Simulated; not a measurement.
# Sb2Ru: the cost of one run

Computed with an electronic-structure code (DFT LDA, scalar-relativistic, plane waves, PAW, unless a step's input says otherwise).

1 further run of the same task is left out (set aside as unsound or not needed). Runs told in other sessions of the task aren't counted.

## (1) The system as given

The structure is monoclinic, space group P2_1/m (No. 11). Conventional cell: a = 6.294 Å, b = 3.439 Å, c = 13.373 Å, α = 90.00°, β = 93.81°, γ = 90.00°. Te (site symmetry m) is surrounded by 3 Mo at 2.76 to 2.78 Å. Around Te (site symmetry m) lie 3 Mo at 2.68 Å. Around Mo (site symmetry m) lie 6 Te at 2.68 to 2.78 Å and 2 Mo at 2.86 Å.

As a file:

```cif
data_structure
_symmetry_space_group_name_H-M 'P2_1/m'
_symmetry_Int_Tables_number 11
_cell_length_a 6.2936
_cell_length_b 3.4385
_cell_length_c 13.3735
_cell_angle_alpha 90.000
_cell_angle_beta 93.810
_cell_angle_gamma 90.000
_cell_volume 288.77
loop_
_atom_site_label
_atom_site_type_symbol
_atom_site_symmetry_multiplicity
_atom_site_Wyckoff_symbol
_atom_site_fract_x
_atom_site_fract_y
_atom_site_fract_z
_atom_site_occupancy
Te1 Te 2 e 0.41282 0.75000 0.89524 1
Te2 Te 2 e 0.90507 0.25000 0.84705 1
Te3 Te 2 e 0.44273 0.25000 0.65238 1
Te4 Te 2 e 0.94447 0.75000 0.60510 1
Mo1 Mo 2 e 0.81811 0.75000 0.99215 1
Mo2 Mo 2 e 0.68024 0.25000 0.49347 1
```

It goes back to an entry of the Materials Project.

It is the result of an earlier relaxation at this level (volume 24.06 Å³/atom; gap on the mesh: none (metal)).

## (2) The substitution Mo → Ru, Te → Sb

The start of Sb2Ru: fractional positions of relaxed Te2Mo, cell scaled by 0.990, a guess from tabulated radii.

## (3) A first look at the start (Sb2Ru)

File input.yaml:

```yaml
crystal:
  lattice:
    - [6.2331971333, 0.0, -0.07642788]
    - [0.0, 3.4057814469, 0.0]
    - [-0.718135119, 0.0, 13.2267362964]
  atoms:
    - { symbol: Sb, position: [0.4128188852, 0.0, 0.8952410172] }
    - { symbol: Sb, position: [0.5871811148, 0.5, 0.1047589828] }
    - { symbol: Sb, position: [0.9050707917, 0.5, 0.8470485755] }
    - { symbol: Sb, position: [0.0949292083, 0.0, 0.1529514246] }
    - { symbol: Sb, position: [0.4427331204, 0.5, 0.6523792675] }
    - { symbol: Sb, position: [0.5572668796, 0.0, 0.3476207325] }
    - { symbol: Sb, position: [0.9444726609, 0.0, 0.605097672] }
    - { symbol: Sb, position: [0.0555273391, 0.5, 0.394902328] }
    - { symbol: Ru, position: [0.8181143092, 0.0, 0.992151364] }
    - { symbol: Ru, position: [0.1818856908, 0.5, 0.007848636] }
    - { symbol: Ru, position: [0.6802434265, 0.5, 0.4934677338] }
    - { symbol: Ru, position: [0.3197565736, 0.0, 0.5065322662] }
basis:
  ecutwfc: 420
kpoints:
  mp_grid: { grid: [4, 6, 2] }
hamiltonian:
  xc: lda
scf:
  occupations: { method: gaussian, width: 0.1 }
output:
  forces: true
  stress: true
  eigenvalues: true
```

Started as:

```sh
> dft run input.yaml --threads 2 --pin off --max-ram 5120MiB --backend cpu --events-out ev --progress --plain --runs-dir out
```

Q: Estimate wall time and peak memory on 2 threads of Oxide Virtual Turin-like (Zen 5), shared host.

About 17 s, with a peak of 0.97 GiB.
